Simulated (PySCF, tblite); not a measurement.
# C₈H₁₂Ge: geometry, infrared bands and NMR shifts

What infrared bands and NMR shifts should C₈H₁₂Ge (`C=CC1=CCC=[CH][GeH2][CH2]1`) show?

Programs: tblite 0.8.0 and PySCF 2.14.0, with density-fitted response routines of our own. Each step states its level of theory. These are calculated values for one molecule in the gas phase, unless marked as measured. Atoms are numbered from 0 throughout.

### Step 1. Starting geometry

21 atoms, charge 0, multiplicity 1; geometry from: force field or distance geometry start.

Bonds of the start (Å): C0–C1 1.31, C1–C2 1.46, C2–C3 1.32, C3–C4 1.46, C4–C5 1.51, C5–C6 1.35, C6–Ge7 1.93, Ge7–C8 1.93, C8–C2 1.47, C0–H9 1.08, C0–H10 1.09, C1–H11 1.12, C3–H12 1.12, C4–H13 1.14, C4–H14 1.09, C5–H15 1.08, C6–H16 1.07, Ge7–H17 1.56, Ge7–H18 1.55, C8–H19 1.14, C8–H20 1.10.

### Step 2. Optimising the geometry with GFN2-xTB

Job settings and geometry (Å):

```
{"job": {"kind": "relax", "xc": "GFN2-xTB", "basis": "xTB"}, "charge": 0, "multiplicity": 1}
C      3.113700     0.742200     0.586500
C      2.218200    -0.199500     0.746300
C      0.898500    -0.205200     0.125500
C      0.163500    -1.264100     0.429500
C     -1.183200    -1.727400     0.086600
C     -2.256900    -0.849200     0.676900
C     -2.417700     0.434100     0.307400
Ge    -1.306600     1.296400    -1.019200
C      0.567800     0.939000    -0.735000
H      2.976500     1.626100    -0.013000
H      4.073600     0.662200     1.096600
H      2.524000    -1.037600     1.415800
H      0.672000    -1.973100     1.125000
H     -1.308800    -1.784700    -1.042900
H     -1.332200    -2.726700     0.507100
H     -2.902100    -1.263200     1.437800
H     -3.195400     0.992300     0.783200
H     -1.768800     0.790400    -2.423400
H     -1.575800     2.815100    -0.863500
H      0.984100     1.848700    -0.192900
H      1.046700     0.901100    -1.725400
```

Launch:

```sh
OMP_NUM_THREADS=1 python probes_run.py task.json out
```

The driver reads the jobs from task.json and runs them one after another.

**Question.** This job is followed by: GFN2-xTB harmonic vibrations, gas phase; GIAO PBE0/pcSseg-1 NMR shielding, non-relativistic, gas phase. What will the session give for the following? strongest single infrared mode (GFN2-xTB); zero-point energy (GFN2-xTB); ¹³C shifts against TMS (PBE0/pcSseg-1); ¹H shifts against TMS (PBE0/pcSseg-1, means over atoms taken as alike); ⁷³Ge shifts against GeMe4 (PBE0/pcSseg-1).

As calculated:

| quantity | value |
| --- | --- |
| strongest single infrared mode (GFN2-xTB) | 1975 cm⁻¹, 487 km/mol |
| zero-point energy (GFN2-xTB) | 103.8 kcal/mol |
| ¹³C shifts against TMS (PBE0/pcSseg-1) | 157.0, 148.2, 143.5, 141.2, 133.1, 118.1, 34.1, 13.1 ppm |
| ¹H shifts against TMS (PBE0/pcSseg-1, means over atoms taken as alike) | 7.29, 6.67, 6.17, 6.00, 5.44, 5.41, 4.13, 2.96, 2.33 ppm |
| ⁷³Ge shifts against GeMe4 (PBE0/pcSseg-1) | -203 ppm |

**Reading.** Over 176 steps the energy fell by 0.531 eV; of the close pairs, Ge7–C8 changed most, 1.929 to 1.983 Å. No mode is imaginary among the 57: a minimum at this level. The strongest single mode, at 1975 cm⁻¹, moves mainly H18. Unscaled tight-binding wavenumbers are off by several per cent, some by more. Its intensities can rank the bands wrongly. At PBE0/pcSseg-1: The widest tensor belongs to C5: span 255 ppm, with a paramagnetic part of -225 ppm. Spin-orbit coupling is left out, which matters for shieldings and couplings at and beside the heavy atoms.

Wall-clock times with 21 atoms in the input: PBE0/pcSseg-1 NMR shielding in PySCF, 59 s, on one thread of Arm Neoverse V2. The times give a sense of scale. The hosts were shared, so the times are rough.
